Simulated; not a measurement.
# Mn2GaCu3: from a guess to a relaxed structure, part 4 of 4

Where does this trial cell of Mn2GaCu3 go when cell and atoms are let free?

DFT PBE, scalar-relativistic, plane waves, PAW.

## 5. Changing settings: ecutrho_ratio 12, accuracy medium

The input, input.yaml:

```yaml
crystal:
  lattice:
    - [4.1236080095, 0.0, 0.0]
    - [-2.0618040048, 3.5711492915, 0.0]
    - [0.0, 0.0, 9.7265242887]
  atoms:
    - { symbol: Mn, position: [0.0, 0.0, 0.7416147841], spin: 4.4 }
    - { symbol: Mn, position: [0.0, 0.0, 0.2583852159], spin: 4.4 }
    - { symbol: Ga, position: [0.0, 0.0, 0.0] }
    - { symbol: Cu, position: [0.3333333333, 0.6666666667, 0.5] }
    - { symbol: Cu, position: [0.6666666667, 0.3333333333, 0.5] }
    - { symbol: Cu, position: [0.0, 0.0, 0.5] }
basis:
  ecutwfc: 420
  ecutrho_ratio: 12
kpoints:
  mp_grid: { grid: [12, 12, 4] }
hamiltonian:
  xc: pbe
scf:
  occupations: { method: gaussian, width: 0.1 }
output:
  forces: true
  eigenvalues: true
  stress: true
magnetization:
  spin_polarized: true
accuracy: medium
```

Launch:

```sh
> dft run input.yaml --threads 1 --pin off --max-ram 2560MiB --backend cpu --events-out ev --progress --plain --runs-dir out
```

Output:

```text
Warning: RAYON_NUM_THREADS=1 ignored (pool sized by the plan → 1); use --threads N
Engine: dft, x86_64-unknown-linux-gnu
Pseudopotentials: kind: paw
Pseudopotential: Mn, paw, valence charge 15, recommended cutoff 420 eV (normal), Mn.paw
Pseudopotential: Ga, paw, valence charge 13, recommended cutoff 420 eV (normal), Ga.paw
Pseudopotential: Cu, paw, valence charge 19, recommended cutoff 420 eV (normal), Cu.paw
Functional definition: PBE
  parameter kappa = 0.804
  parameter beta = 0.06672455060314922
  exchange = pbe_x(kappa = kappa, mu = beta*pi^2/3)
  correlation = pbe_c(beta = beta)
Crystal: 6 atoms, lattice volume = 143.233 Å³
Basis set: ecut = 420 eV, 2769 PW (Γ), exchange–correlation on 96×96×240 points (8 copies of the dense FFT grid, shifted against one another)
Bands: 66, of which v1, the nominal top of the filled ones, is band 50 counted from 1 (49 counted from 0)
Symmetry: 24 space group operations
Space group: P6/mmm (ITA 191), of the structure as read, at distance tolerance 5.2e-5 Å
Magnetic group: BNS 191.233 (UNI 1463), of the structure as read, at distance tolerance 5.2e-5 Å
k-points: 57 of 576
Non-local potential: Mn, projectors of the file, l = 0: 3, l = 1: 2, l = 2: 3, l = 3: 1
Non-local potential: Ga, projectors of the file, l = 0: 2, l = 1: 2, l = 2: 3, l = 3: 1
Non-local potential: Cu, projectors of the file, l = 0: 3, l = 1: 2, l = 2: 3, l = 3: 1
PAW form: soft (Blöchl's): semilocal exchange-correlation on the pseudo side does not see the compensation charge
PAW one-centre angular grid: Mn, 590 points (default); XC on 64 Gauss nodes
PAW one-centre angular grid: Ga, 590 points (default); XC on 64 Gauss nodes
PAW one-centre angular grid: Cu, 590 points (default); XC on 64 Gauss nodes
Initial density: superposition of atomic densities (chi_scale 0.1, normalization cell)
Starting moments: Σ|m| = 8.8 μB on 2 of 6 sites
Initial wavefunctions: pseudopotential atomic-orbital guess
Functional: x = pbe(κ = 0.804, μ = 0.2195149727645171), c = pbe(β = 0.06672455060314922)
SCF iter   1: F=—  HF=-31452.917160 eV  |F-HF|=—  |Δ(HF+E_count)|=         —  Δρ=1.01e-1 (↑8.54e-2 ↓1.01e-1)  dr2=3.79e1  dr2_m=2.14e-1  M=8.940 μB ∫|m|=9.357 μB  β_m=0.30  ethr=3.10e-3  ⟨swp⟩=5.9  Hψ=27077  notcnv=0  defer=29
Mixer restart at iter 1: flushing history
preconditioner: auto → none  [metal: Δε(μ)=0.007 eV  Ē_g=8.032 eV  σ=0.100 eV  W_gap=0.04  n_scr=36 (ndim 8)  ℏωp=24.0 eV  f_vac=0.163  D(μ)=6.56/eV (n_scr^D=50)  sad-step TF]
SCF iter   2: F=—  HF=-31451.904551 eV  |F-HF|=—  |Δ(HF+E_count)|=    1.01e0  Δρ=2.90e-2 (↑2.78e-2 ↓2.90e-2)  dr2=4.95e0  dr2_m=1.19e-1  M=9.055 μB ∫|m|=9.662 μB  β_m=0.27  ethr=3.10e-3  ⟨swp⟩=3.1  Hψ=17965  notcnv=0  defer=709
SCF iter   3: F=—  HF=-31450.782090 eV  |F-HF|=—  |Δ(HF+E_count)|=    1.12e0  Δρ=1.89e-2 (↑1.35e-2 ↓1.89e-2)  dr2=2.35e0  dr2_m=6.51e-2  M=9.122 μB ∫|m|=9.646 μB  β_m=0.31  ethr=3.10e-3  ⟨swp⟩=2.5  Hψ=12547  notcnv=0  defer=702
SCF iter   4: F=—  HF=-31450.905833 eV  |F-HF|=—  |Δ(HF+E_count)|=   1.24e-1  Δρ=1.02e-2 (↑9.90e-3 ↓1.02e-2)  dr2=3.43e0  dr2_m=2.38e-2  M=8.967 μB ∫|m|=9.614 μB  β_m=0.24  ethr=2.35e-3  ⟨swp⟩=2.3  Hψ=9792  notcnv=0  defer=714
SCF iter   5: F=—  HF=-31450.587923 eV  |F-HF|=—  |Δ(HF+E_count)|=   3.18e-1  Δρ=5.61e-3 (↑4.53e-3 ↓5.61e-3)  dr2=3.43e-1  dr2_m=7.22e-3  M=8.954 μB ∫|m|=9.658 μB  β_m=0.38  ethr=2.35e-3  ⟨swp⟩=2.0  Hψ=9581  notcnv=0  defer=694
SCF iter   6: F=—  HF=-31450.592662 eV  |F-HF|=—  |Δ(HF+E_count)|=   4.74e-3  Δρ=2.70e-3 (↑2.70e-3 ↓2.11e-3)  dr2=3.55e-2  dr2_m=1.92e-3  M=8.987 μB ∫|m|=9.737 μB  β_m=0.38  ethr=3.43e-4  ⟨swp⟩=2.0  Hψ=10334  notcnv=0  defer=690
SCF iter   7: F=—  HF=-31450.612051 eV  |F-HF|=—  |Δ(HF+E_count)|=         —  Δρ=3.81e-3 (↑3.40e-3 ↓3.81e-3)  dr2=7.23e-2  dr2_m=3.28e-4  M=8.953 μB ∫|m|=9.766 μB  β_m=0.38  ethr=3.55e-5  ⟨swp⟩=2.0  Hψ=11292  notcnv=0  defer=682
SCF iter   8: F=—  HF=-31450.609482 eV  |F-HF|=—  |Δ(HF+E_count)|=   2.57e-3  Δρ=2.16e-3 (↑2.00e-3 ↓2.16e-3)  dr2=2.69e-2  dr2_m=1.13e-4  M=8.950 μB ∫|m|=9.774 μB  β_m=0.55  ethr=3.55e-5  ⟨swp⟩=1.3  Hψ=7620  notcnv=0  defer=682
SCF iter   9: F=—  HF=-31450.609630 eV  |F-HF|=—  |Δ(HF+E_count)|=   1.48e-4  Δρ=2.10e-3 (↑1.74e-3 ↓2.10e-3)  dr2=1.75e-2  dr2_m=9.04e-5  M=8.941 μB ∫|m|=9.775 μB  β_m=0.37  ethr=2.69e-5  ⟨swp⟩=2.0  Hψ=9247  notcnv=0  defer=687
SCF iter  10: F=—  HF=-31450.607116 eV  |F-HF|=—  |Δ(HF+E_count)|=   2.51e-3  Δρ=6.10e-4 (↑2.27e-4 ↓6.10e-4)  dr2=1.20e-3  dr2_m=6.75e-5  M=8.942 μB ∫|m|=9.778 μB  β_m=0.52  ethr=1.75e-5  ⟨swp⟩=2.0  Hψ=10113  notcnv=0  defer=693
SCF iter  11: F=—  HF=-31450.607260 eV  |F-HF|=—  |Δ(HF+E_count)|=   1.44e-4  Δρ=2.29e-4 (↑6.91e-5 ↓2.29e-4)  dr2=5.56e-5  dr2_m=1.90e-5  M=8.941 μB ∫|m|=9.780 μB  β_m=0.65  ethr=1.20e-6  ⟨swp⟩=1.1  Hψ=8000  notcnv=0  defer=685
SCF iter  12: F=—  HF=-31450.607312 eV  |F-HF|=—  |Δ(HF+E_count)|=   5.14e-5  Δρ=5.02e-5 (↑2.65e-5 ↓5.02e-5)  dr2=4.38e-6  dr2_m=1.29e-6  M=8.941 μB ∫|m|=9.782 μB  β_m=0.72  ethr=5.56e-8  ⟨swp⟩=2.0  Hψ=10585  notcnv=0  defer=685
SCF iter  13: F=—  HF=-31450.607313 eV  |F-HF|=—  |Δ(HF+E_count)|=   1.06e-6  Δρ=2.83e-5 (↑2.83e-5 ↓2.32e-5)  dr2=4.89e-6  dr2_m=7.48e-8  M=8.941 μB ∫|m|=9.783 μB  β_m=0.58  ethr=4.38e-9  ⟨swp⟩=2.0  Hψ=11393  notcnv=0  defer=685
SCF iter  14: F=—  HF=-31450.607312 eV  |F-HF|=—  |Δ(HF+E_count)|=   3.10e-7  Δρ=4.13e-6 (↑2.31e-6 ↓4.13e-6)  dr2=2.42e-8  dr2_m=1.06e-8  M=8.941 μB ∫|m|=9.783 μB  β_m=0.61  ethr=4.38e-9  ⟨swp⟩=2.0  Hψ=10388  notcnv=0  defer=685
SCF iter  15: F=—  HF=-31450.607312 eV  |F-HF|=—  |Δ(HF+E_count)|=   8.17e-8  Δρ=5.82e-6 (↑4.77e-6 ↓5.82e-6)  dr2=1.85e-7  dr2_m=3.91e-9  M=8.941 μB ∫|m|=9.783 μB  β_m=0.61  ethr=2.42e-11  ⟨swp⟩=2.0  Hψ=12742  notcnv=0  defer=685
SCF iter  16: F=-31450.607312 eV  HF=-31450.607312 eV  |F-HF|=2.13e-8  |Δ(HF+E_count)|=   9.48e-9  Δρ=3.46e-6 (↑1.30e-6 ↓3.46e-6)  dr2=3.34e-8  dr2_m=2.77e-9  M=8.941 μB ∫|m|=9.783 μB  ethr=2.42e-11  ⟨swp⟩=7.8  Hψ=31299  notcnv=0
SCF 1 converged in 16 iterations: F = -31450.607312 eV  dr2 = 3.34e-8
SCF converged after 16 iterations
Magnetization: 8.9408 μB (54.4704 up, 45.5296 down)
Absolute magnetization: 9.7778 μB (∫|ρ↑−ρ↓|, with the PAW one-centre terms)
Spin contamination: 0.4437 ħ² per cell (⟨S²⟩ above its minimum at these occupations)
Per-site moments (μB) at R_I (Å): [(3.978916075438637, 0.9694047272487837), (3.9789160754386357, 0.9694047272487835), (-0.08897642771547354, 1.0366909072955917), (0.03285981212961594, 0.9820660551591974), (0.032859812129616035, 0.9820660551591974), (0.09975209055736248, 0.9694047272487835)]
Free energy (F): -31450.607312 eV
Harris-Foulkes:  -31450.607312 eV  (|F-HF|=2.13e-8)
Internal energy: -31450.586972 eV  (E = F + TS)
E sigma→0 (E₀):  -31450.597142 eV
Entropy (-TS):   -0.020341 eV (-3.390 meV/atom)
Fermi energy:    7.120461 eV
--- Per-component energies (eV) ---
  E_band       = -2424.866140
  E_kinetic    = 1606.137194
  E_local      = -34840.842129  (includes V_loc(G=0)·N_el)
  E_nonlocal   = 2089.064774
  E_hartree    = 15884.229355
  E_xc         = -554.986952
  E_vxc        = -681.460176  (∫ρ·V_xc dr)
  E_paw        = -9580.428902  (= ΣΔE_a)
  E_vpaw       = -2366.243153  (= ΣTr[D̂ρ^β])
  E_aug_tail   = 0.000033  (compensation charges beyond the density's cutoff)
  E_ewald      = -6053.760345
  E_smearing   = -0.020341  (= −TS)
  E_closure    = -0.000000  (closes the sum)
  Σ components = -31450.607312   (vs F -31450.607312, Δ=0.00e0)
--- Forces (eV/Å), atoms counted from 1 ---
  atom   1  Mn    -0.00000000    -0.00000000     0.00099385
  atom   2  Mn     0.00000000     0.00000000    -0.00099385
  atom   3  Ga     0.00000000     0.00000000     0.00000000
  atom   4  Cu     0.00000000     0.00000000     0.00000000
  atom   5  Cu    -0.00000000    -0.00000000    -0.00000000
  atom   6  Cu     0.00000000    -0.00000000     0.00000000
  max |Σ_I F_I| component: 4.34e-19 eV/Å
--- Stress (GPa, compression-positive) ---
        0.004814       0.000000      -0.000000
        0.000000       0.004814       0.000000
       -0.000000       0.000000       0.000653
  P = ⅓ Tr σ = 0.0034 GPa (0.034 kbar)
--- Band table (eV; the first three rows and the last of 114) ---
  k-point 0 ↑: bands = ["-106.0970", "-105.3965", "-105.3782", "-74.8306", "-74.8305", "-63.5946", "-63.3970", "-63.3970", "-62.8623", "-62.8623", "-62.7714", "-62.7714", "-62.6466", "-62.6296", "-43.6769", "-43.6769", "-43.6768", "-43.6768", "-43.3774", "-43.3758", "-7.5808", "-7.5808", "-7.4927", "-7.4731", "-7.4731", "-0.6412", "0.8249", "2.7710", "2.9510", "3.1308", "3.1308", "3.4231", "3.4231", "3.5489", "3.5489", "3.5529", "3.7924", "3.7924", "3.8228", "4.0211", "4.0211", "4.1442", "4.1442", "4.3553", "4.3553", "4.3686", "4.3686", "4.6157", "4.6157", "5.0598", "5.0953", "5.2597", "5.2597", "6.6689", "8.7933", "11.1188", "11.1188", "12.9497", "12.9497", "13.2660", "13.2660", "14.2227", "14.2697", "14.2697", "14.5510", "14.8262"]
  k-point 1 ↑: bands = ["-106.0970", "-105.3965", "-105.3782", "-74.8306", "-74.8305", "-63.5946", "-63.3970", "-63.3970", "-62.8623", "-62.8623", "-62.7714", "-62.7714", "-62.6466", "-62.6296", "-43.6769", "-43.6769", "-43.6768", "-43.6768", "-43.3773", "-43.3759", "-7.5808", "-7.5808", "-7.4927", "-7.4731", "-7.4731", "-0.6179", "0.7452", "2.5300", "3.1265", "3.1265", "3.4048", "3.4232", "3.4232", "3.5546", "3.5546", "3.5692", "3.7920", "3.7920", "3.9229", "4.0215", "4.0215", "4.1442", "4.1442", "4.3552", "4.3552", "4.3853", "4.3853", "4.5959", "4.5959", "5.0598", "5.0908", "5.2596", "5.2596", "5.9222", "9.7271", "11.2033", "11.2033", "12.6190", "12.6190", "13.2670", "13.2670", "13.3623", "14.4459", "14.5696", "14.7954", "14.7954"]
  k-point 2 ↑: bands = ["-106.0970", "-105.3965", "-105.3782", "-74.8306", "-74.8305", "-63.5946", "-63.3970", "-63.3970", "-62.8623", "-62.8623", "-62.7714", "-62.7714", "-62.6466", "-62.6296", "-43.6769", "-43.6769", "-43.6768", "-43.6768", "-43.3772", "-43.3760", "-7.5808", "-7.5808", "-7.4926", "-7.4731", "-7.4731", "-0.5927", "0.6673", "2.4456", "3.1223", "3.1223", "3.4233", "3.4233", "3.5236", "3.5601", "3.5601", "3.6502", "3.7916", "3.7916", "4.0220", "4.0220", "4.1442", "4.1442", "4.3550", "4.3550", "4.4061", "4.4061", "4.4309", "4.5721", "4.5721", "4.9458", "5.0598", "5.1891", "5.2596", "5.2596", "11.0469", "11.3127", "11.3127", "11.9093", "12.3437", "12.3437", "13.2680", "13.2680", "14.4478", "14.5198", "14.8560", "15.5681"]
  k-point 56 ↓: bands = ["-105.9577", "-105.3297", "-105.3297", "-70.3179", "-70.3177", "-63.4047", "-63.2901", "-63.2901", "-62.8221", "-62.7654", "-62.7654", "-62.7188", "-62.5695", "-62.5695", "-39.1475", "-39.1475", "-39.1475", "-39.1475", "-39.1402", "-39.1388", "-7.6021", "-7.6021", "-7.5077", "-7.5003", "-7.5003", "1.9886", "2.1726", "2.2959", "2.2959", "3.1976", "3.2004", "3.2004", "3.6637", "4.5275", "4.5275", "4.5990", "4.7108", "4.7108", "4.9686", "4.9686", "5.2497", "5.3117", "5.3117", "5.5110", "6.5399", "6.5399", "6.8462", "7.7415", "7.7415", "7.7990", "7.7990", "7.8456", "8.4219", "8.4219", "8.6987", "8.7532", "8.7532", "9.0799", "10.7138", "10.7138", "11.3025", "11.3025", "15.1004", "15.2516", "16.0807", "16.0807"]
```

It took 1.7 min on 1 thread of Intel Xeon Platinum 8375C at 2.90GHz (Ice Lake), shared host; peak memory 1.3 GiB.

| run | ending | energy change | pressure (GPa) | gap (eV) | abs. moment (μB) | force (eV/Å) | cycles | time |
| --- | --- | --- | --- | --- | --- | --- | --- | --- |
| step 4 | converged | 0 | 0.0 | 0.00 | 9.78 | 0.00 | - | 5.7 min |
| variant | converged | 0.0 meV/atom | 0.0 | 0.00 | 9.78 | 0.00 | 16 | 1.7 min |

Changing the numerical grids and accuracy level leaves the energy as it was (0.0 meV/atom).

## 6. Summary of results

The summary covers parts 1 to 4. Changes of volume or cell count from the first structure of part 1.

```
                              quantity                                                                       value
symmetry at the end (tolerance 0.05 Å)                                                space group P6/mmm (No. 191)
                     conventional cell  a = 4.124 Å, b = 4.124 Å, c = 9.727 Å, α = 90.00°, β = 90.00°, γ = 120.00°
                                volume                                                               23.87 Å³/atom
              energy over the elements                                                               +0.94 eV/atom
                       gap on the mesh                                                                none (metal)
                          total moment                                                                8.94 μB/cell
```

**Reading.** The space group P6/mmm (No. 191) is kept, and the volume per atom grows by 54.6 % from the first guess. With a positive formation energy it can't be a ground state. No finished test with a distortion of lower symmetry is shown, so the end may be a saddle point. Other magnetic orders were not searched.
